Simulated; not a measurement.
# interstitial Li in Si: molecular dynamics, part 2 of 3

Aim: see whether the interstitial stays in its void or moves on. The start is relaxed first. Runs: 200 steps of 1.5 fs under a Langevin thermostat at 1200 K; 150 steps of 1 fs under a Nosé-Hoover thermostat at 1680 K. The host cell (diamond) has 16 atoms; the extra atom is the last.

DFT LDA, plane waves, PAW, scalar-relativistic, collinear spin.

## (6) The trajectory

The trajectory, every 11 steps (energies from step 0); msd is the mean square displacement from the start, the centre of mass held:

| time (fs) | T (K) | potential energy change (meV/atom) | msd Li (Å²) | msd Si (Å²) |
| --- | --- | --- | --- | --- |
| 0.0 | 1129 | 0.0 | 0.000 | 0.000 |
| 16.5 | 1039 | 43.9 | 0.015 | 0.007 |
| 33.0 | 1194 | 60.5 | 0.005 | 0.012 |
| 49.5 | 1193 | 62.7 | 0.053 | 0.014 |
| 66.0 | 1451 | 107.5 | 0.055 | 0.018 |
| 82.5 | 1183 | 108.5 | 0.092 | 0.020 |
| 99.0 | 1156 | 102.4 | 0.061 | 0.024 |
| 115.5 | 1030 | 95.9 | 0.064 | 0.026 |
| 132.0 | 1173 | 99.9 | 0.052 | 0.027 |
| 148.5 | 1327 | 93.4 | 0.054 | 0.028 |
| 165.0 | 1190 | 105.1 | 0.042 | 0.030 |
| 181.5 | 1076 | 93.8 | 0.032 | 0.037 |
| 198.0 | 1190 | 132.2 | 0.030 | 0.044 |
| 214.5 | 794 | 119.6 | 0.050 | 0.043 |
| 231.0 | 650 | 111.2 | 0.079 | 0.039 |
| 247.5 | 1517 | 102.3 | 0.083 | 0.041 |
| 264.0 | 951 | 88.4 | 0.101 | 0.042 |
| 280.5 | 1274 | 86.4 | 0.117 | 0.040 |
| 297.0 | 861 | 99.3 | 0.160 | 0.041 |
| 300.0 | 1470 | 105.9 | 0.199 | 0.041 |

time (fs), T (K) and a bar:
```
      0.0       1129 ######
     13.5       1549 ##################
     25.5       1938 ##############################
     39.0       1328 ############
     52.5       1471 ################
     64.5       1179 #######
     78.0       1055 ###
     91.5       1391 #############
    105.0       1162 #######
    117.0       1003 ##
    130.5       1288 ##########
    144.0        972 #
    156.0       1362 #############
    169.5       1126 #####
    183.0       1025 ##
    195.0       1345 ############
    208.5        948 
    222.0       1628 #####################
    235.5       1327 ############
    247.5       1517 #################
    261.0       1665 ######################
    274.5       1074 ####
    286.5        947 
    300.0       1470 ################
```

Pair distribution over the second half of the run:

| r (Å) | g Si–Si | g Si–Li |
| --- | --- | --- |
| 0.68 | 0.00 | 0.00 |
| 0.84 | 0.00 | 0.00 |
| 1.00 | 0.00 | 0.00 |
| 1.16 | 0.00 | 0.00 |
| 1.32 | 0.00 | 0.00 |
| 1.48 | 0.00 | 0.00 |
| 1.64 | 0.00 | 0.00 |
| 1.80 | 0.00 | 0.00 |
| 1.96 | 0.02 | 0.00 |
| 2.12 | 0.48 | 0.61 |
| 2.28 | 3.42 | 2.51 |
| 2.44 | 3.24 | 2.66 |
| 2.60 | 0.47 | 4.50 |
| 2.76 | 0.00 | 2.72 |
| 2.92 | 0.00 | 0.63 |
| 3.08 | 0.00 | 1.43 |

First peaks of g(r) (not always the tallest), and, where a minimum follows, the mean number of second-named atoms round a first-named one up to the next minimum:

| pair | peak (Å) | height | minimum (Å) | neighbours |
| --- | --- | --- | --- | --- |
| Si–Si | 2.36 | 4.1 | 2.76 | 4.0 |
| Si–Li | 2.60 | 4.5 | - | - |

## (7) Frames from the trajectory

Positions (Å) and forces (eV/Å):

```xyz
17
Lattice="0.000 5.430 5.430 5.430 0.000 5.430 5.430 5.430 0.000" Properties=species:S:1:pos:R:3:forces:R:3 pbc="T T T" time_fs=49.5 T=1193 dE=1.0654
Si   -0.020   -0.145    0.011    1.525    1.125   -1.325
Si    1.492    1.311    1.324   -0.030   -0.642    0.079
Si    2.815    2.727   -0.083    0.296   -1.924   -0.145
Si    4.026    4.074    1.234    0.329   -0.678    1.231
Si    2.688   -0.074    2.748    0.522    0.696   -0.295
Si    4.088    1.289    4.007   -0.336   -0.307   -0.023
Si    5.402    2.704    2.621   -0.064    0.516    0.742
Si    6.902    4.043    4.132   -1.263   -0.180   -1.188
Si    0.155    2.636    2.729   -1.249    0.075   -0.747
Si    1.456    3.982    3.995   -0.252    0.665    0.789
Si    2.712    5.306    2.594   -0.852    1.475   -0.031
Si    4.135    6.632    3.955   -0.567    0.894   -0.441
Si    2.746    2.701    5.404    0.142   -0.133    0.438
Si    4.100    4.230    6.766    0.021   -1.652    0.406
Si    5.457    5.398    5.336   -0.135   -0.191   -0.072
Si    6.624    6.801    6.658    2.028   -0.226    0.609
Li    5.390    2.502    5.518   -0.115    0.486   -0.027
17
Lattice="0.000 5.430 5.430 5.430 0.000 5.430 5.430 5.430 0.000" Properties=species:S:1:pos:R:3:forces:R:3 pbc="T T T" time_fs=100.5 T=888 dE=1.6809
Si    0.008   -0.002   -0.043    0.955   -1.367   -0.159
Si    1.459    1.201    1.417   -0.287   -0.094   -0.379
Si    2.704    2.611    0.012    1.204   -0.767   -0.661
Si    4.020    4.027    1.242    0.587    0.406    0.057
Si    2.681   -0.132    2.775    2.572    1.198   -1.782
Si    4.228    1.264    3.877   -1.465   -0.410    0.799
Si    5.400    2.754    2.671    0.912    1.066   -0.139
Si    6.969    4.153    4.134   -1.656   -2.231    0.397
Si    0.194    2.676    2.632   -1.108    0.100    1.549
Si    1.568    3.937    4.125   -0.940    1.414   -1.204
Si    2.659    5.408    2.448    0.161   -0.445    2.075
Si    4.068    6.666    3.965   -0.085    0.793   -1.026
Si    2.752    2.460    5.363    1.623    0.928    0.294
Si    4.165    4.102    6.793   -0.482   -1.001   -0.370
Si    5.468    5.376    5.275   -0.511    1.102    1.415
Si    6.729    6.845    6.752   -0.619   -0.809   -0.553
Li    5.700    2.653    5.506   -0.860    0.114   -0.314
17
Lattice="0.000 5.430 5.430 5.430 0.000 5.430 5.430 5.430 0.000" Properties=species:S:1:pos:R:3:forces:R:3 pbc="T T T" time_fs=150.0 T=1266 dE=1.5583
Si    0.035   -0.114    0.037    0.742   -0.354   -0.214
Si    1.528    1.178    1.525   -1.901    0.809   -2.443
Si    2.753    2.498    0.044    0.670   -0.141   -0.720
Si    3.951    4.023    1.253    0.523    0.185    0.247
Si    2.773   -0.054    2.669    1.654   -2.143    2.135
Si    4.201    1.186    3.973   -0.935    0.620    0.743
Si    5.320    2.764    2.669    0.666    0.399    0.812
Si    6.956    4.022    4.174   -0.296    0.284   -1.629
Si    0.169    2.540    2.670   -0.780    2.004    0.573
Si    1.461    3.908    4.143   -0.269    0.845   -1.084
Si    2.629    5.401    2.506   -0.195   -0.129    1.728
Si    4.117    6.740    3.890   -1.030   -0.710   -0.127
Si    2.643    2.473    5.474    1.824    0.726   -0.521
Si    4.070    4.081    6.737    0.294   -1.424   -0.412
Si    5.393    5.370    5.240    0.260    0.550    1.292
Si    6.626    6.824    6.810   -0.482   -1.238   -0.551
Li    5.665    2.624    5.455   -0.746   -0.281    0.172
17
Lattice="0.000 5.430 5.430 5.430 0.000 5.430 5.430 5.430 0.000" Properties=species:S:1:pos:R:3:forces:R:3 pbc="T T T" time_fs=199.5 T=920 dE=2.2532
Si    0.182   -0.040    0.041   -1.344   -0.272   -0.752
Si    1.510    1.258    1.432   -1.339    0.231    0.066
Si    2.754    2.369   -0.033    0.955    2.158   -0.090
Si    3.941    4.156    1.242    0.444   -0.814   -0.821
Si    2.798   -0.122    2.504   -0.278   -0.375    2.873
Si    4.122    1.206    3.884   -0.025    0.666    0.827
Si    5.343    2.857    2.566   -0.295    0.336    1.908
Si    6.949    4.053    4.220    0.762   -0.130   -2.252
Si    0.077    2.655    2.663    0.136    1.215    0.279
Si    1.510    3.994    4.166   -0.922   -0.381   -0.664
Si    2.538    5.331    2.592    0.270    1.361    0.563
Si    4.103    6.751    3.896   -0.257   -1.753   -0.271
Si    2.528    2.402    5.460    2.373    0.790   -0.858
Si    4.059    4.088    6.685   -0.049   -3.026   -0.397
Si    5.369    5.237    5.320    0.069    2.367   -0.244
Si    6.495    6.803    6.803    0.326   -1.995   -0.199
Li    5.622    2.600    5.368   -0.824   -0.378    0.031
17
Lattice="0.000 5.430 5.430 5.430 0.000 5.430 5.430 5.430 0.000" Properties=species:S:1:pos:R:3:forces:R:3 pbc="T T T" time_fs=250.5 T=1587 dE=1.6294
Si    0.112   -0.080    0.008   -1.079    0.707    0.055
Si    1.457    1.352    1.398   -0.294   -1.383    0.937
Si    2.741    2.479   -0.099    1.447    0.314    1.401
Si    3.885    4.119    1.280    0.288   -0.002   -0.794
Si    2.766   -0.103    2.559    0.241    0.317    1.638
Si    4.210    1.294    3.871   -0.388    0.012    0.560
Si    5.359    2.952    2.566    1.006   -1.000    1.356
Si    7.070    3.949    4.165   -1.912    1.901   -2.519
Si    0.085    2.789    2.757   -0.232   -0.018    0.019
Si    1.519    4.013    4.219   -0.760   -0.852   -0.009
Si    2.553    5.327    2.743    0.593    1.622   -0.808
Si    4.080    6.763    3.925    0.568   -1.319   -0.450
Si    2.688    2.460    5.466    0.665   -0.428   -0.749
Si    3.962    3.933    6.715    1.087    0.209   -0.286
Si    5.442    5.311    5.290   -0.224    0.209    0.558
Si    6.596    6.767    6.803    0.004   -0.628    0.070
Li    5.664    2.662    5.641   -1.009    0.340   -0.979
17
Lattice="0.000 5.430 5.430 5.430 0.000 5.430 5.430 5.430 0.000" Properties=species:S:1:pos:R:3:forces:R:3 pbc="T T T" time_fs=300.0 T=1470 dE=1.8006
Si   -0.066    0.073   -0.092    1.342   -1.151    1.427
Si    1.543    1.315    1.370   -2.505   -0.663    0.843
Si    2.753    2.476   -0.016    1.556    1.875   -1.506
Si    3.805    4.216    1.286    1.372   -1.110   -1.020
Si    2.771    0.006    2.627    1.382   -1.134    0.857
Si    4.136    1.392    4.030   -0.640    0.327   -1.611
Si    5.360    2.902    2.563   -0.386   -0.301    0.404
Si    6.923    3.997    3.940   -0.321    0.300    0.385
Si    0.055    2.790    2.784    0.603   -0.634    0.094
Si    1.581    4.034    4.223   -2.601   -1.238    1.181
Si    2.508    5.302    2.765    0.966    2.293   -1.101
Si    4.114    6.625    3.935   -0.514    0.569   -0.196
Si    2.660    2.389    5.501    0.738    1.178   -0.392
Si    4.027    3.901    6.710   -0.516    1.020    0.635
Si    5.392    5.352    5.334    0.552   -0.785    0.167
Si    6.616    6.727    6.807   -0.535   -0.689    0.543
Li    5.757    2.776    5.678   -0.493    0.143   -0.707
```

Reading of run 1. Against a set 1200 K the second half averages 1189 K with a spread of 230 K (in equilibrium 17 atoms would scatter by about 238 K, over a far longer run). A friction of 0.5 per fs wipes out velocities within 2 fs: the temperature is held, but the motion is overdamped and says nothing of rates. No atom gets farther than 0.45 Å from its start, with the drift of the whole removed, against a typical distance of 2.3 Å between sites at the start. The interstitial Li17 strays up to 0.45 Å from where this run began and ends 0.45 Å from it (the host's drift taken out), so it has kept its site.

## (8) Run 2

150 steps of 1 fs under a Nosé-Hoover thermostat at 1680 K, starting from the last frame of an earlier run, with new velocities.

Contents of input.yaml:

```yaml
accuracy: low
crystal:
  lattice:
    - [0.0, 5.43, 5.43]
    - [5.43, 0.0, 5.43]
    - [5.43, 5.43, 0.0]
  atoms:
    - { symbol: Si, position: [0.00436561, -0.02123675, 0.00909776] }
    - { symbol: Si, position: [0.10521432, 0.14715801, 0.13699306] }
    - { symbol: Si, position: [-0.02700231, 0.02408699, 0.48296813] }
    - { symbol: Si, position: [0.15632753, 0.08059528, 0.62015683] }
    - { symbol: Si, position: [-0.01267459, 0.49644487, 0.0138603] }
    - { symbol: Si, position: [0.11844836, 0.62376324, 0.13798112] }
    - { symbol: Si, position: [0.00970299, 0.46236343, 0.52479982] }
    - { symbol: Si, position: [0.0934037, 0.63221337, 0.64265183] }
    - { symbol: Si, position: [0.50824807, 0.00444915, 0.00565788] }
    - { symbol: Si, position: [0.61469065, 0.16302996, 0.12813532] }
    - { symbol: Si, position: [0.51195678, -0.00265098, 0.46450443] }
    - { symbol: Si, position: [0.59350586, 0.13120568, 0.62653235] }
    - { symbol: Si, position: [0.48160316, 0.53152997, -0.04170256] }
    - { symbol: Si, position: [0.6063286, 0.62942692, 0.11209345] }
    - { symbol: Si, position: [0.48748475, 0.49483709, 0.4981368] }
    - { symbol: Si, position: [0.63703999, 0.6165282, 0.60186623] }
    - { symbol: Li, position: [0.24835659, 0.7974032, 0.26280788], spin: 1.0 }
magnetization:
  spin_polarized: true
basis:
  ecutwfc: 420.0
kpoints:
  mp_grid: { grid: [2, 2, 2] }
hamiltonian:
  xc: lda
  pseudopotentials: { kind: paw, paw: { folder: soft_1 } }
scf:
  occupations: { method: fermi_dirac, width: 0.05 }
  lower_state_search: "off"
md:
  timestep: 1
  n_steps: 150
  ensemble: nvt_nose_hoover
  temperature: 1680.0
  initial_velocities: maxwell_boltzmann
  seed: 567889
  nose_hoover: { tau: 200.0, chain_length: 3 }
```

The run is started by

```sh
$ dft run input.yaml --threads 1 --pin off --max-ram 3072MiB --backend cpu --events-out ev --progress --plain --runs-dir out
```

The program printed (excerpt; [...] marks lines left out):

```text
Warning: md: disabling space-group detection — thermal motion breaks the input geometry's symmetry, so no spatial operation reduces the k-mesh or symmetrises the density; time reversal is kept, so that k and −k are solved as one point where they differ and the mesh holds both, and exact [...]
Warning: <dir> the record states the generating functional pbe (its physics header spells it `PBE`), which answers neither for hamiltonian.xc's functional nor for the lda family's — results may be inconsistent (PPs are generated against a specific XC)
[...]
Warning: RAYON_NUM_THREADS=1 ignored (pool sized by the plan → 1); use --threads N
[...]
Pseudopotentials: kind: paw
Pseudopotential: Si, paw, valence charge 4, recommended cutoff 420 eV (normal), <dir>
Pseudopotential: Li, paw, valence charge 3, recommended cutoff 420 eV (normal), <dir>
[...]
WARN: the starting moments were not kept: the SCF closed with an absolute magnetisation of 1.2e-5 μB, where they sum to 1 μB in size (1 site). That is at most 0.1 of that sum. Measured as dr2_m measures the in/out step, that magnetisation stands 3.0e-12 eV from none, at or under the [...]
md step     0: t =     0.00 fs  T =  1680.0 K  F+E_penalty+E_count = -9936.72640370 eV  E_kin = 3.474509 eV  conserved = -9933.25189493 eV  (13 SCF iters)
[...]
Starting moments: Σ|m| = 1 μB on 1 of 17 sites; this step starts from the density that it was given
[...]
spin=Collinear: Resta preconditioning applied to the charge; magnetization (m = ρ↑ − ρ↓) channel mixes plain (no charge-response kernel on spin).
[...]
SCF iter   3: F=—  HF=-9936.744952 eV  |F-HF|=—  |Δ(HF+E_count)|=   7.69e-3  Δρ=1.19e-4 (↑1.19e-4 ↓1.18e-4)  dr2=5.85e-5  dr2_m=3.48e-5  M=0.000 μB ∫|m|=0.001 μB  β_m=0.77  ethr=5.73e-6  ⟨swp⟩=2.0  Hψ=1352  notcnv=0
```

## (9) The log goes on: dynamics from the last frame of the run before

Output, continued (excerpt; [...] marks lines left out):

```text
SCF iter   4: F=—  HF=-9936.744927 eV  |F-HF|=—  |Δ(HF+E_count)|=   2.57e-5  Δρ=1.38e-5 (↑1.36e-5 ↓1.38e-5)  dr2=2.80e-6  dr2_m=2.35e-7  M=0.000 μB ∫|m|=0.000 μB  β_m=0.77  ethr=8.73e-8  ⟨swp⟩=2.0  Hψ=1380  notcnv=0
[...]
md step     1: t =     1.00 fs  T =  1688.9 K  F+E_penalty+E_count = -9936.74492628 eV  E_kin = 3.492980 eV  conserved = -9933.25194582 eV  (7 SCF iters)
[...]
  atom   4  Si    -1.56402060     0.68594880    -0.18128439
  atom   5  Si     0.57682215    -1.61058719    -0.98261450
  atom   6  Si     0.91625447    -0.30968142    -0.06953790
  atom   7  Si    -0.69789707    -0.07606505    -0.58100606
  atom   8  Si     1.32879903    -0.46682980    -0.45547492
[...]
--- MD trajectory: 150 steps, t = 0.0 → 150.0 fs ---
  final state: T = 1307.2 K   F+E_penalty+E_count = -9935.57285305 eV   E_kin = 2.703422 eV
  conserved energy: peak-to-peak 1.895e-3 eV (1.115e-4 eV/atom) over 150.0 fs
```

Wall time 28 min (1 thread of Arm Neoverse V1, shared host); peak memory 0.59 GiB.

## (10) The trajectory

One step in 8; energies are changes from step 0; msd is the mean square displacement from the start, the centre of mass held:

| time (fs) | T (K) | potential energy change (meV/atom) | conserved energy change (meV/atom) | msd Li (Å²) | msd Si (Å²) |
| --- | --- | --- | --- | --- | --- |
| 0.0 | 1680 | 0.0 | 0.00 | 0.000 | 0.000 |
| 8.0 | 1635 | 5.5 | -0.02 | 0.035 | 0.009 |
| 16.0 | 1300 | 46.3 | 0.04 | 0.081 | 0.033 |
| 24.0 | 1090 | 72.0 | 0.07 | 0.085 | 0.062 |
| 32.0 | 1192 | 59.8 | 0.03 | 0.106 | 0.087 |
| 40.0 | 1340 | 42.3 | 0.02 | 0.242 | 0.108 |
| 48.0 | 1346 | 42.1 | 0.00 | 0.526 | 0.127 |
| 56.0 | 1164 | 64.9 | 0.04 | 0.822 | 0.143 |
| 64.0 | 1045 | 80.1 | 0.04 | 0.951 | 0.158 |
| 72.0 | 989 | 87.7 | 0.03 | 0.986 | 0.171 |
| 80.0 | 975 | 90.4 | 0.07 | 1.081 | 0.182 |
| 88.0 | 1228 | 60.8 | 0.03 | 1.195 | 0.193 |
| 96.0 | 1423 | 38.7 | -0.03 | 1.259 | 0.210 |
| 104.0 | 1213 | 66.2 | 0.04 | 1.298 | 0.231 |
| 112.0 | 993 | 94.6 | 0.06 | 1.309 | 0.249 |
| 120.0 | 987 | 97.0 | 0.08 | 1.214 | 0.259 |
| 128.0 | 1239 | 68.3 | 0.04 | 0.976 | 0.261 |
| 136.0 | 1443 | 46.1 | 0.02 | 0.673 | 0.261 |
| 144.0 | 1417 | 52.3 | 0.03 | 0.414 | 0.261 |
| 150.0 | 1307 | 67.9 | 0.03 | 0.289 | 0.261 |

time (fs), T (K) and a bar:
```
      0.0       1680 ##############################
      7.0       1658 #############################
     13.0       1442 ####################
     20.0       1150 ########
     26.0       1094 ######
     33.0       1213 ###########
     39.0       1326 ###############
     46.0       1366 #################
     52.0       1263 #############
     59.0       1105 ######
     65.0       1037 ###
     72.0        989 #
     78.0        961 
     85.0       1103 ######
     91.0       1346 ################
     98.0       1398 ##################
    104.0       1213 ###########
    111.0       1012 ##
    117.0        954 
    124.0       1094 ######
    130.0       1309 ###############
    137.0       1452 #####################
    143.0       1429 ####################
    150.0       1307 ###############
```

Pair distribution over the second half of the run:

| r (Å) | g Si–Si | g Si–Li |
| --- | --- | --- |
| 0.68 | 0.00 | 0.00 |
| 0.84 | 0.00 | 0.00 |
| 1.00 | 0.00 | 0.00 |
| 1.16 | 0.00 | 0.00 |
| 1.32 | 0.00 | 0.00 |
| 1.48 | 0.00 | 0.00 |
| 1.64 | 0.00 | 0.00 |
| 1.80 | 0.00 | 0.00 |
| 1.96 | 0.01 | 0.00 |
| 2.12 | 0.46 | 0.76 |
| 2.28 | 3.32 | 2.65 |
| 2.44 | 2.82 | 3.96 |
| 2.60 | 0.73 | 2.29 |
| 2.76 | 0.16 | 1.16 |
| 2.92 | 0.02 | 0.67 |
| 3.08 | 0.00 | 2.31 |

First peaks of g(r) (not always the tallest), and, where a minimum follows, the mean number of second-named atoms round a first-named one up to the next minimum:

| pair | peak (Å) | height | minimum (Å) | neighbours |
| --- | --- | --- | --- | --- |
| Si–Si | 2.36 | 3.9 | - | - |
| Si–Li | 2.44 | 4.0 | - | - |

Maxima of the velocity power spectrum (cm⁻¹, relative height; resolution about 440 cm⁻¹): 330 (100).

(Part 2 of 3 ends here.)
